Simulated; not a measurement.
**Mn4Ga: from a guess to a relaxed structure**

Where does this trial cell of Mn4Ga go when cell and atoms are let free?

Computed with an electronic-structure code (DFT PBE, scalar-relativistic, plane waves, PAW, unless a step's input says otherwise).

### Step 1. The starting structure

It takes space group P6/mmm (No. 191, hexagonal). Conventional cell: a = 3.864 Å, b = 3.864 Å, c = 6.277 Å, α = 90.00°, β = 90.00°, γ = 120.00°. Around Mn (site symmetry -6m2) lie 9 Mn at 2.23 to 2.48 Å. Mn (site symmetry 6mm) has 1 Ga at 2.06 Å and 1 Mn at 2.16 Å as nearest neighbours. Ga (site symmetry 6/mmm) has 2 Mn at 2.06 Å as nearest neighbours.

Structure file:

```
CELL_PARAMETERS angstrom
3.86407 0.00000 0.00000
-1.93203 3.34638 0.00000
0.00000 0.00000 6.27714
ATOMIC_POSITIONS crystal
Mn 0.33333 0.66667 0.00000
Mn 0.66667 0.33333 0.00000
Mn 0.00000 0.00000 0.17169
Mn 0.00000 0.00000 0.82831
Ga 0.00000 0.00000 0.50000
```

A structure generator made this guess: random cell by space group and Wyckoff sites (P6/mmm, No. 191). The dimensions are guesses.

### Step 2. A first look at the guess

input.yaml reads:

```yaml
crystal:
  lattice:
    - [3.86406615, 0.0, 0.0]
    - [-1.93203308, 3.34637945, 0.0]
    - [0.0, 0.0, 6.27713563]
  atoms:
    - { symbol: Mn, position: [0.33333333, 0.66666667, 0.0], spin: 4.0 }
    - { symbol: Mn, position: [0.66666667, 0.33333333, 0.0], spin: 4.0 }
    - { symbol: Mn, position: [0.0, 0.0, 0.17168825], spin: 4.0 }
    - { symbol: Mn, position: [0.0, 0.0, 0.82831175], spin: 4.0 }
    - { symbol: Ga, position: [0.0, 0.0, 0.5] }
basis:
  ecutwfc: 420
kpoints:
  mp_grid: { grid: [6, 6, 4] }
hamiltonian:
  xc: pbe
scf:
  occupations: { method: gaussian, width: 0.1 }
  lower_state_search: "off"
output:
  forces: true
  stress: true
  eigenvalues: true
  populations: true
magnetization:
  spin_polarized: true
```

Started as:

```bash
$ dft run input.yaml --threads 1 --pin off --max-ram 2560MiB --backend cpu --events-out ev --progress --plain --runs-dir out
```

The program printed (excerpt; [...] marks lines left out):

```text
Warning: RAYON_NUM_THREADS=1 ignored (pool sized by the plan → 1); use --threads N
[...]
Pseudopotentials: kind: paw
Pseudopotential: Mn, paw, valence charge 15, recommended cutoff 420 eV (normal), Mn.paw
Pseudopotential: Ga, paw, valence charge 13, recommended cutoff 420 eV (normal), Ga.paw
Functional definition: PBE
[...]
Crystal: 5 atoms, lattice volume = 81.167 Å³
Basis set: ecut = 420 eV, 1605 PW (Γ), exchange–correlation on 54×54×90 points (8 copies of the dense FFT grid, shifted against one another)
Bands: 54, of which v1, the nominal top of the filled ones, is band 37 counted from 1 (36 counted from 0)
Symmetry: 24 space group operations
Space group: P6/mmm (ITA 191), of the structure as read, at distance tolerance 4.3e-5 Å
[...]
  atom   1  Mn    -0.00000000    -0.00000000     0.00000000
  atom   2  Mn     0.00000000     0.00000000     0.00000000
  atom   3  Mn    -0.00000000    -0.00000000    -2.44491840
  atom   4  Mn     0.00000000     0.00000000     2.44491840
  atom   5  Ga     0.00000000    -0.00000000     0.00000000
[...]
--- Stress (GPa, compression-positive) ---
        1.370655      -0.000000      -0.000000
       -0.000000       1.370655       0.000000
       -0.000000       0.000000      50.777274
  P = ⅓ Tr σ = 17.8395 GPa (178.395 kbar)
--- Band table (eV; the first three rows and the last of 42) ---
[...]
--- Löwdin populations: 5 sites ---
  site symbol       q [e]    m [muB]
     0     Mn     14.8324     0.1660
     1     Mn     14.8324     0.1660
     2     Mn     14.7556     2.2570
     3     Mn     14.7556     2.2570
     4     Ga     13.2871    -0.0260
  spilling = 0.007356 (of n_electrons = 73.000000)
```

Run time: 29 s. Hardware: 1 thread of Intel Xeon at 2.70GHz, shared host; peak memory 0.46 GiB.

Site by site:

| atom | moment in the atom's sphere (μB) | Löwdin electrons |
| --- | --- | --- |
| Mn1 | 0.20 | 14.83 |
| Mn2 | 0.20 | 14.83 |
| Mn3 | 1.86 | 14.76 |
| Mn4 | 1.86 | 14.76 |
| Ga5 | 0.01 | 13.29 |

The Löwdin counts miss 0.54 of the 73 electrons, which the atomic orbitals do not span, so they are no charges.

From the probe: pressure 17.8 GPa, largest force 2.44 eV/Å, gap on this mesh none (metal). A guess like this is first relaxed loosely on the coarse mesh.

### Step 3. Coarse relaxation

Changes to input.yaml since step 2:

```diff
@@ -27 +27,6 @@
   spin_polarized: true
+relax:
+  adjacent_minimum: "off"
+  f_tol: 0.04
+  max_steps: 70
+  cell: { stress_tol: 0.4 }
```

Started as:

```bash
$ dft run input.yaml --threads 1 --pin off --max-ram 2560MiB --backend cpu --events-out ev --progress --plain --runs-dir out
```

The program printed:

```text
Warning: RAYON_NUM_THREADS=1 ignored (pool sized by the plan → 1); use --threads N
Engine: dft, x86_64-unknown-linux-gnu
Pseudopotentials: kind: paw
Pseudopotential: Mn, paw, valence charge 15, recommended cutoff 420 eV (normal), Mn.paw
Pseudopotential: Ga, paw, valence charge 13, recommended cutoff 420 eV (normal), Ga.paw
Functional definition: PBE
  parameter kappa = 0.804
  parameter beta = 0.06672455060314922
  exchange = pbe_x(kappa = kappa, mu = beta*pi^2/3)
  correlation = pbe_c(beta = beta)
Crystal: 5 atoms, lattice volume = 81.167 Å³
Basis set: ecut = 420 eV, 1605 PW (Γ), exchange–correlation on 54×54×90 points (8 copies of the dense FFT grid, shifted against one another)
Bands: 54, of which v1, the nominal top of the filled ones, is band 37 counted from 1 (36 counted from 0)
Symmetry: 24 space group operations
Space group: P6/mmm (ITA 191), of the structure as read, at distance tolerance 4.3e-5 Å
Magnetic group: BNS 191.233 (UNI 1463), of the structure as read, at distance tolerance 4.3e-5 Å
k-points: 21 of 144
Non-local potential: Mn, projectors of the file, l = 0: 3, l = 1: 2, l = 2: 3, l = 3: 1
Non-local potential: Ga, projectors of the file, l = 0: 2, l = 1: 2, l = 2: 3, l = 3: 1
PAW form: soft (Blöchl's): semilocal exchange-correlation on the pseudo side does not see the compensation charge
PAW one-centre angular grid: Mn, 590 points (default); XC on 64 Gauss nodes
PAW one-centre angular grid: Ga, 590 points (default); XC on 64 Gauss nodes
Initial density: superposition of atomic densities (chi_scale 0.1, normalization cell)
Starting moments: Σ|m| = 16 μB on 4 of 5 sites
Initial wavefunctions: pseudopotential atomic-orbital guess
Functional: x = pbe(κ = 0.804, μ = 0.2195149727645171), c = pbe(β = 0.06672455060314922)
SCF iter   1: F=—  HF=-19373.359669 eV  |F-HF|=—  |Δ(HF+E_count)|=         —  Δρ=1.05e-1 (↑4.10e-2 ↓1.05e-1)  dr2=2.44e1  dr2_m=3.43e0  M=11.883 μB ∫|m|=11.911 μB  β_m=0.30  ethr=3.10e-3  ⟨swp⟩=6.1  Hψ=8701  notcnv=0  defer=5
preconditioner: auto → Kerker (q_TF=auto, 2.680 Å⁻¹)  [metal: Δε(μ)=0.009 eV  Ē_g=10.460 eV  σ=0.100 eV  W_gap=0.05  n_scr=22 (ndim 8)  ℏωp=26.4 eV  f_vac=0.018  D(μ)=7.27/eV (n_scr^D=98)]
spin=Collinear: Kerker preconditioning applied to the charge; magnetization (m = ρ↑ − ρ↓) channel mixes plain (no charge-response kernel on spin).
SCF iter   2: F=—  HF=-19371.935904 eV  |F-HF|=—  |Δ(HF+E_count)|=    1.42e0  Δρ=9.24e-2 (↑8.16e-2 ↓9.24e-2)  dr2=1.16e1  dr2_m=5.15e0  M=11.130 μB ∫|m|=11.210 μB  β_m=0.30  ethr=3.10e-3  ⟨swp⟩=3.0  Hψ=3781  notcnv=0  defer=223
Mixer restart at iter 2: flushing history
spin-set hold released at iteration 2 (the charge has settled, or the pull on large starting moments outlasts its swing): the magnetisation degrees of freedom join the quasi-Newton model from the next iteration; the mixer history was flushed
SCF iter   3: F=—  HF=-19371.844647 eV  |F-HF|=—  |Δ(HF+E_count)|=   9.13e-2  Δρ=8.15e-2 (↑7.98e-2 ↓8.15e-2)  dr2=8.71e0  dr2_m=4.49e0  M=10.185 μB ∫|m|=10.285 μB  β_m=0.65  ethr=3.10e-3  ⟨swp⟩=2.1  Hψ=2767  notcnv=0  defer=221
SCF iter   4: F=—  HF=-19374.141560 eV  |F-HF|=—  |Δ(HF+E_count)|=    2.30e0  Δρ=1.32e-1 (↑1.32e-1 ↓1.23e-1)  dr2=4.38e1  dr2_m=3.26e0  M=7.145 μB ∫|m|=7.411 μB  β_m=0.09  ethr=3.10e-3  ⟨swp⟩=3.1  Hψ=4631  notcnv=0  defer=217  recentre
SCF iter   5: F=—  HF=-19371.954431 eV  |F-HF|=—  |Δ(HF+E_count)|=    2.19e0  Δρ=6.82e-2 (↑6.15e-2 ↓6.82e-2)  dr2=5.86e0  dr2_m=2.93e0  M=9.420 μB ∫|m|=9.544 μB  β_m=0.42  ethr=3.10e-3  ⟨swp⟩=3.0  Hψ=3871  notcnv=0  defer=230
SCF iter   6: F=—  HF=-19372.234892 eV  |F-HF|=—  |Δ(HF+E_count)|=   2.80e-1  Δρ=1.47e-2 (↑1.31e-2 ↓1.47e-2)  dr2=3.44e-1  dr2_m=5.15e-2  M=5.649 μB ∫|m|=5.852 μB  β_m=0.55  ethr=3.10e-3  ⟨swp⟩=3.0  Hψ=4260  notcnv=0  defer=219
SCF iter   7: F=—  HF=-19372.207740 eV  |F-HF|=—  |Δ(HF+E_count)|=   2.72e-2  Δρ=1.33e-2 (↑1.33e-2 ↓5.95e-3)  dr2=1.96e-1  dr2_m=5.23e-2  M=5.563 μB ∫|m|=5.745 μB  β_m=0.69  ethr=4.71e-4  ⟨swp⟩=2.1  Hψ=3381  notcnv=0  defer=227
SCF iter   8: F=—  HF=-19372.226563 eV  |F-HF|=—  |Δ(HF+E_count)|=   1.88e-2  Δρ=9.66e-3 (↑9.66e-3 ↓8.52e-3)  dr2=4.32e-2  dr2_m=5.54e-2  M=5.559 μB ∫|m|=5.699 μB  β_m=0.85  ethr=2.69e-4  ⟨swp⟩=2.0  Hψ=3075  notcnv=0  defer=227
SCF iter   9: F=—  HF=-19372.266185 eV  |F-HF|=—  |Δ(HF+E_count)|=   3.96e-2  Δρ=8.30e-3 (↑2.75e-3 ↓8.30e-3)  dr2=6.42e-2  dr2_m=1.67e-2  M=5.053 μB ∫|m|=5.167 μB  β_m=0.92  ethr=5.92e-5  ⟨swp⟩=2.1  Hψ=4013  notcnv=0  defer=224
SCF iter  10: F=—  HF=-19372.279726 eV  |F-HF|=—  |Δ(HF+E_count)|=   1.35e-2  Δρ=3.86e-3 (↑2.98e-3 ↓3.86e-3)  dr2=8.03e-3  dr2_m=5.73e-3  M=4.849 μB ∫|m|=4.957 μB  β_m=0.96  ethr=5.92e-5  ⟨swp⟩=2.0  Hψ=3658  notcnv=0  defer=224
SCF iter  11: F=—  HF=-19372.284725 eV  |F-HF|=—  |Δ(HF+E_count)|=   5.00e-3  Δρ=2.94e-3 (↑2.94e-3 ↓2.41e-3)  dr2=1.33e-2  dr2_m=1.31e-3  M=4.806 μB ∫|m|=4.925 μB  β_m=0.82  ethr=1.10e-5  ⟨swp⟩=3.0  Hψ=3717  notcnv=0  defer=224
SCF iter  12: F=—  HF=-19372.279785 eV  |F-HF|=—  |Δ(HF+E_count)|=   4.94e-3  Δρ=1.55e-3 (↑1.07e-3 ↓1.55e-3)  dr2=1.75e-3  dr2_m=7.29e-4  M=4.827 μB ∫|m|=4.949 μB  β_m=0.91  ethr=1.10e-5  ⟨swp⟩=2.2  Hψ=2719  notcnv=0  defer=224
SCF iter  13: F=—  HF=-19372.280157 eV  |F-HF|=—  |Δ(HF+E_count)|=   3.72e-4  Δρ=5.29e-4 (↑5.29e-4 ↓2.83e-4)  dr2=1.58e-4  dr2_m=6.40e-5  M=4.819 μB ∫|m|=4.950 μB  β_m=0.95  ethr=2.39e-6  ⟨swp⟩=2.0  Hψ=2900  notcnv=0  defer=224
SCF iter  14: F=—  HF=-19372.280210 eV  |F-HF|=—  |Δ(HF+E_count)|=   5.32e-5  Δρ=3.68e-4 (↑3.68e-4 ↓2.61e-4)  dr2=2.45e-4  dr2_m=1.81e-5  M=4.820 μB ∫|m|=4.951 μB  β_m=0.92  ethr=2.17e-7  ⟨swp⟩=2.4  Hψ=3408  notcnv=0  defer=224
SCF iter  15: F=—  HF=-19372.280249 eV  |F-HF|=—  |Δ(HF+E_count)|=   3.94e-5  Δρ=4.41e-4 (↑3.36e-4 ↓4.41e-4)  dr2=5.57e-4  dr2_m=6.65e-6  M=4.826 μB ∫|m|=4.958 μB  β_m=0.69  ethr=2.17e-7  ⟨swp⟩=2.0  Hψ=3312  notcnv=0  defer=224
SCF iter  16: F=—  HF=-19372.280224 eV  |F-HF|=—  |Δ(HF+E_count)|=   2.56e-5  Δρ=1.29e-4 (↑1.16e-4 ↓1.29e-4)  dr2=5.72e-5  dr2_m=7.79e-7  M=4.828 μB ∫|m|=4.960 μB  β_m=0.85  ethr=2.17e-7  ⟨swp⟩=2.1  Hψ=2469  notcnv=0  defer=224
SCF iter  17: F=—  HF=-19372.280116 eV  |F-HF|=—  |Δ(HF+E_count)|=   1.08e-4  Δρ=4.51e-5 (↑4.51e-5 ↓2.39e-5)  dr2=3.12e-6  dr2_m=2.19e-7  M=4.829 μB ∫|m|=4.961 μB  β_m=0.76  ethr=7.84e-8  ⟨swp⟩=1.0  Hψ=2048  notcnv=0  defer=224
SCF iter  18: F=—  HF=-19372.280115 eV  |F-HF|=—  |Δ(HF+E_count)|=   1.84e-7  Δρ=2.69e-5 (↑2.19e-5 ↓2.69e-5)  dr2=2.38e-6  dr2_m=4.29e-8  M=4.829 μB ∫|m|=4.960 μB  β_m=0.77  ethr=4.27e-9  ⟨swp⟩=2.0  Hψ=2602  notcnv=0  defer=224
SCF iter  19: F=—  HF=-19372.280115 eV  |F-HF|=—  |Δ(HF+E_count)|=   6.10e-8  Δρ=6.00e-6 (↑6.00e-6 ↓5.12e-6)  dr2=1.31e-7  dr2_m=1.02e-8  M=4.829 μB ∫|m|=4.960 μB  β_m=0.86  ethr=3.26e-9  ⟨swp⟩=1.0  Hψ=2044  notcnv=0  defer=224
SCF iter  20: F=-19372.280115 eV  HF=-19372.280115 eV  |F-HF|=4.19e-8  |Δ(HF+E_count)|=   9.38e-9  Δρ=3.76e-6 (↑3.17e-6 ↓3.76e-6)  dr2=4.95e-8  dr2_m=1.28e-9  M=4.828 μB ∫|m|=4.960 μB  ethr=1.37e-10  ⟨swp⟩=11.4  Hψ=9259  notcnv=0
SCF 1 converged in 20 iterations: F = -19372.280115 eV  dr2 = 4.95e-8
relax step   1: F+E_penalty+E_count = -19372.28011529 eV  Δ(F+E_penalty+E_count) = +0.000e0 eV  max|allowed force component| = 2.445e0 eV/Å  Δτ_max = 0.0000 Å  P = +17.840 GPa  Ω = 81.167 Å³  (20 SCF iters, dr2 threshold 1.00e-7 eV, accepted)
[... from here on, the SCF cycles and remarks between the steps are left out ...]
relax step   2: F+E_penalty+E_count = -19373.33203842 eV  Δ(F+E_penalty+E_count) = -1.052e0 eV  max|allowed force component| = 7.543e-2 eV/Å  Δτ_max = 0.0385 Å  P = +10.083 GPa  Ω = 85.206 Å³  energy of the carried Pulay correction = -1.041e-3 eV  (14 SCF iters, dr2 threshold 5.00e-7 eV, accepted)
relax step   3: F+E_penalty+E_count = -19373.86355268 eV  Δ(F+E_penalty+E_count) = -5.315e-1 eV  max|allowed force component| = 5.549e-1 eV/Å  Δτ_max = 0.0027 Å  P = +5.434 GPa  Ω = 88.820 Å³  energy of the carried Pulay correction = -1.930e-3 eV  (16 SCF iters, dr2 threshold 5.00e-7 eV, accepted)
relax step   4: F+E_penalty+E_count = -19374.20896749 eV  Δ(F+E_penalty+E_count) = -3.454e-1 eV  max|allowed force component| = 3.417e-1 eV/Å  Δτ_max = 0.0342 Å  P = +2.001 GPa  Ω = 91.998 Å³  energy of the carried Pulay correction = -2.682e-3 eV  (14 SCF iters, dr2 threshold 5.00e-7 eV, accepted)
relax step   5: F+E_penalty+E_count = -19374.37704433 eV  Δ(F+E_penalty+E_count) = -1.681e-1 eV  max|allowed force component| = 1.660e-1 eV/Å  Δτ_max = 0.0433 Å  P = +0.223 GPa  Ω = 92.775 Å³  energy of the carried Pulay correction = -2.861e-3 eV  (13 SCF iters, dr2 threshold 5.00e-7 eV, accepted)
relax step   6: F+E_penalty+E_count = -19374.40376979 eV  Δ(F+E_penalty+E_count) = -2.673e-2 eV  max|allowed force component| = 1.129e-1 eV/Å  Δτ_max = 0.0263 Å  P = +0.100 GPa  Ω = 92.360 Å³  energy of the carried Pulay correction = -2.766e-3 eV  (12 SCF iters, dr2 threshold 5.00e-7 eV, accepted)
relax step   7: F+E_penalty+E_count = -19374.40202556 eV  Δ(F+E_penalty+E_count) = +1.744e-3 eV  max|allowed force component| = 1.742e-1 eV/Å  Δτ_max = 0.0273 Å  P = -0.740 GPa  Ω = 92.509 Å³  energy of the carried Pulay correction = -2.800e-3 eV  (11 SCF iters, dr2 threshold 5.00e-7 eV, rejected (line search))
relax step   8: F+E_penalty+E_count = -19374.40619421 eV  Δ(F+E_penalty+E_count) = -2.424e-3 eV  max|allowed force component| = 5.574e-3 eV/Å  Δτ_max = 0.0129 Å  P = +0.019 GPa  Ω = 92.125 Å³  energy of the carried Pulay correction = -2.711e-3 eV  (13 SCF iters, accepted)
relax step   9: F+E_penalty+E_count = -19374.54982942 eV  Δ(F+E_penalty+E_count) = -1.436e-1 eV  max|allowed force component| = 1.194e-2 eV/Å  Δτ_max = 0.0000 Å  P = +2.226 GPa  Ω = 92.125 Å³  stress off target by 5.80e0 GPa  SCF on the basis re-selected at this cell (its energy is not comparable with the rows above)  (10 SCF iters)
relax step  10: F+E_penalty+E_count = -19374.60304778 eV  Δ(F+E_penalty+E_count) = -5.322e-2 eV  max|allowed force component| = 2.423e-2 eV/Å  Δτ_max = 0.0126 Å  P = +1.260 GPa  Ω = 93.227 Å³  energy of the carried Pulay correction = -2.698e-4 eV  (12 SCF iters, dr2 threshold 5.00e-7 eV, accepted)
relax step  11: F+E_penalty+E_count = -19374.65307079 eV  Δ(F+E_penalty+E_count) = -5.002e-2 eV  max|allowed force component| = 3.402e-2 eV/Å  Δτ_max = 0.0258 Å  P = +0.773 GPa  Ω = 93.985 Å³  energy of the carried Pulay correction = -4.670e-4 eV  (13 SCF iters, dr2 threshold 5.00e-7 eV, accepted)
relax step  12: F+E_penalty+E_count = -19374.65544471 eV  Δ(F+E_penalty+E_count) = -2.374e-3 eV  max|allowed force component| = 6.698e-2 eV/Å  Δτ_max = 0.0390 Å  P = +0.102 GPa  Ω = 94.751 Å³  energy of the carried Pulay correction = -6.817e-4 eV  (14 SCF iters, dr2 threshold 5.00e-7 eV, accepted)
relax step  13: F+E_penalty+E_count = -19374.66519399 eV  Δ(F+E_penalty+E_count) = -9.749e-3 eV  max|allowed force component| = 3.306e-3 eV/Å  Δτ_max = 0.0206 Å  P = -0.193 GPa  Ω = 95.206 Å³  energy of the carried Pulay correction = -8.549e-4 eV  (10 SCF iters, dr2 threshold 5.00e-7 eV, accepted)
relax step  14: F+E_penalty+E_count = -19374.66573640 eV  Δ(F+E_penalty+E_count) = -5.424e-4 eV  max|allowed force component| = 2.970e-2 eV/Å  Δτ_max = 0.0040 Å  P = +0.199 GPa  Ω = 94.732 Å³  energy of the carried Pulay correction = -6.920e-4 eV  (9 SCF iters, dr2 threshold 5.00e-7 eV, accepted)
relax step  15: F+E_penalty+E_count = -19374.66733116 eV  Δ(F+E_penalty+E_count) = -1.595e-3 eV  max|allowed force component| = 2.971e-2 eV/Å  Δτ_max = 0.0000 Å  P = +0.225 GPa  Ω = 94.732 Å³  stress off target by 2.40e-1 GPa  SCF on the basis re-selected at this cell (its energy is not comparable with the rows above)  (7 SCF iters)
basis re-selected at this cell: Δ(F+E_penalty+E_count) = -1.595e-3 eV, ΔP = +0.026 GPa vs the last step (what re-selecting the basis moved, of the pressure what is left beyond the Pulay correction that the steps carried, after the strain that the cell walked since its last selection, with what the two solves' SCF thresholds leave and, on support functions, any second-order correction that the steps lacked; it is no measure of the basis error at this ecutwfc). The dense FFT grid was sized anew with the basis: this SCF ran on 25×25×60 points, the steps before it on 25×25×54, so part of this shift can come from that change (see relax.cell in the input reference). This SCF's stress stands 2.40e-1 GPa from its target on what of the cell is left free (relax.cell.stress_tol is 4.00e-1 GPa) and its largest allowed force component is 2.97e-2 eV/Å (relax.f_tol is 4.00e-2 eV/Å): within both
SCF converged after 7 iterations
Magnetization: 6.5319 μB (39.7660 up, 33.2340 down)
Absolute magnetization: 8.4184 μB (∫|ρ↑−ρ↓|, with the PAW one-centre terms)
Spin contamination: 1.0230 ħ² per cell (⟨S²⟩ above its minimum at these occupations)
Per-site moments (μB) at R_I (Å): [(-0.21697258039472422, 0.8686484534488181), (-0.21697258039472447, 0.8686484534488181), (3.476756498715054, 1.0441576283805496), (3.4767564987150545, 1.0441576283805503), (-0.1056269387214552, 1.0441576283805496)]
Free energy (F): -19374.667331 eV
Harris-Foulkes:  -19374.667331 eV  (|F-HF|=1.93e-10)
Internal energy: -19374.642165 eV  (E = F + TS)
E sigma→0 (E₀):  -19374.654748 eV
Entropy (-TS):   -0.025166 eV (-5.033 meV/atom)
Fermi energy:    10.040121 eV
--- Per-component energies (eV) ---
  E_band       = -1268.947437
  E_kinetic    = 1333.204469
  E_local      = -14917.218423  (includes V_loc(G=0)·N_el)
  E_nonlocal   = 1392.893364
  E_hartree    = 6580.300247
  E_xc         = -522.077844
  E_vxc        = -637.236197  (∫ρ·V_xc dr)
  E_paw        = -7186.326762  (= ΣΔE_a)
  E_vpaw       = -1601.188587  (= ΣTr[D̂ρ^β])
  E_aug_tail   = -0.000172  (compensation charges beyond the density's cutoff)
  E_ewald      = -6055.417044
  E_smearing   = -0.025166  (= −TS)
  E_closure    = -0.000000  (closes the sum)
  Σ components = -19374.667331   (vs F -19374.667331, Δ=0.00e0)
--- Forces (eV/Å), atoms counted from 1 ---
  atom   1  Mn     0.00000000     0.00000000     0.00000000
  atom   2  Mn    -0.00000000    -0.00000000    -0.00000000
  atom   3  Mn    -0.00000000     0.00000000     0.02971000
  atom   4  Mn    -0.00000000    -0.00000000    -0.02971000
  atom   5  Ga     0.00000000     0.00000000     0.00000000
  max |Σ_I F_I| component: 1.16e-18 eV/Å
--- Stress (GPa, compression-positive) ---
        0.217318       0.000000      -0.000000
        0.000000       0.217318       0.000000
       -0.000000       0.000000       0.240352
  P = ⅓ Tr σ = 0.2250 GPa (2.250 kbar)
--- Band table (eV; the first three rows and the last of 42) ---
  k-point 0 ↑: bands = ["-70.9376", "-70.9360", "-69.0867", "-68.6450", "-39.7444", "-39.7444", "-39.7406", "-39.7406", "-39.5487", "-39.5388", "-38.2375", "-38.2375", "-37.7493", "-37.4439", "-37.1582", "-37.1582", "-4.5773", "-4.5773", "-4.5206", "-4.4744", "-4.4744", "2.5999", "4.0928", "5.8743", "6.2634", "6.6992", "6.6992", "6.8341", "6.8341", "7.5104", "7.5104", "7.5967", "7.8639", "7.8639", "9.2946", "9.2946", "9.4697", "9.5389", "9.5389", "9.9371", "9.9371", "11.0292", "11.0292", "11.1772", "12.4159", "14.5497", "16.3060", "16.3060", "20.0677", "20.6620", "20.6620", "20.9043", "20.9043", "21.0573"]
[... 3 lines left out ...]
--- Relaxed structure (13 steps of the walk, 12 accepted, 2 SCFs on fresh bases) ---
  F+E_penalty+E_count = -19374.66733116 eV   max|allowed force component| = 2.971e-2 eV/Å   (the final SCF, on the basis selected at the relaxed cell)
  cell:  # Å, volume = 94.7315 Å³
    - [3.6473775885805635, 2.7248684375896056e-9, -3.494663712217389e-33]
    - [-1.823688796650087, 3.15872164754236, 1.2267367994600987e-33]
    - [-5.6770451750184425e-33, -9.765317540889872e-34, 8.222471162013893]
  atoms:
    - { symbol: Mn, position: [0.33333333333333326, 0.6666666666666665, -2.210847212140684e-19] }
    - { symbol: Mn, position: [0.6666666666666665, 0.33333333333333326, -2.210847212140684e-19] }
    - { symbol: Mn, position: [3.4414470675879626e-34, 2.453181567395479e-34, 0.19214957760988882] }
    - { symbol: Mn, position: [-8.288964247328659e-35, -1.3836615497249999e-34, 0.8078504223901111] }
    - { symbol: Ga, position: [5.785336554567106e-35, -1.2997306076715235e-34, 0.49999999999999994] }
--- Löwdin populations: 5 sites ---
  site symbol       q [e]    m [muB]
     0     Mn     14.9737    -0.3589
     1     Mn     14.9737    -0.3589
     2     Mn     14.4567     3.8178
     3     Mn     14.4567     3.8178
     4     Ga     13.4833    -0.4087
  spilling = 0.008985 (of n_electrons = 73.000000)
```

Wall time 5 min (1 thread of Intel Xeon at 2.70GHz, shared host); peak memory 0.53 GiB.

Relaxation path:

| step | energy from step 1 (eV/cell) | largest force component (eV/Å) | pressure (GPa) | volume (Å³) |
| --- | --- | --- | --- | --- |
| 1 | 0.0000 | 2.4449 | 17.84 | 81.17 |
| 2 | -1.0519 | 0.0754 | 10.08 | 85.21 |
| 3 | -1.5834 | 0.5549 | 5.43 | 88.82 |
| 4 | -1.9289 | 0.3417 | 2.00 | 92.00 |
| 5 | -2.0969 | 0.1660 | 0.22 | 92.78 |
| 6 | -2.1237 | 0.1129 | 0.10 | 92.36 |
| 7 | -2.1219 | 0.1742 | -0.74 | 92.51 |
| 8 | -2.1261 | 0.0056 | 0.02 | 92.13 |
| 9 | -2.2697 | 0.0119 | 2.23 | 92.13 |
| 10 | -2.3229 | 0.0242 | 1.26 | 93.23 |
| 11 | -2.3730 | 0.0340 | 0.77 | 93.99 |
| 12 | -2.3753 | 0.0670 | 0.10 | 94.75 |
| 13 | -2.3851 | 0.0033 | -0.19 | 95.21 |
| 14 | -2.3856 | 0.0297 | 0.20 | 94.73 |
| 15 | -2.3872 | 0.0297 | 0.22 | 94.73 |

Step 1 is the start. Steps 9, 15 each repeat the geometry before them on a plane-wave basis chosen anew, so the energy can jump there without any move. Step 7 was tried and not accepted.

|  | before | after | change |
| --- | --- | --- | --- |
| a (Å) | 3.864 | 3.647 | -5.6 % |
| b (Å) | 3.864 | 3.647 | -5.6 % |
| c (Å) | 6.277 | 8.222 | +31.0 % |
| volume (Å³/atom) | 16.23 | 18.95 | +16.7 % |
| shortest distance (Å) | 2.061 | 2.106 | +2.2 % |
| space group (0.01 Å) | P6/mmm | P6/mmm | same |

Forces and stress were held to the start's 24 operations: a distortion of lower symmetry was not tested.

Site by site:

| atom | moment in the atom's sphere (μB) | Löwdin electrons |
| --- | --- | --- |
| Mn1 | -0.22 | 14.97 |
| Mn2 | -0.22 | 14.97 |
| Mn3 | 3.48 | 14.46 |
| Mn4 | 3.48 | 14.46 |
| Ga5 | -0.11 | 13.48 |

The Löwdin counts miss 0.66 of the 73 electrons, which the atomic orbitals do not span, so they are no charges.

[end of part 1 of 3]
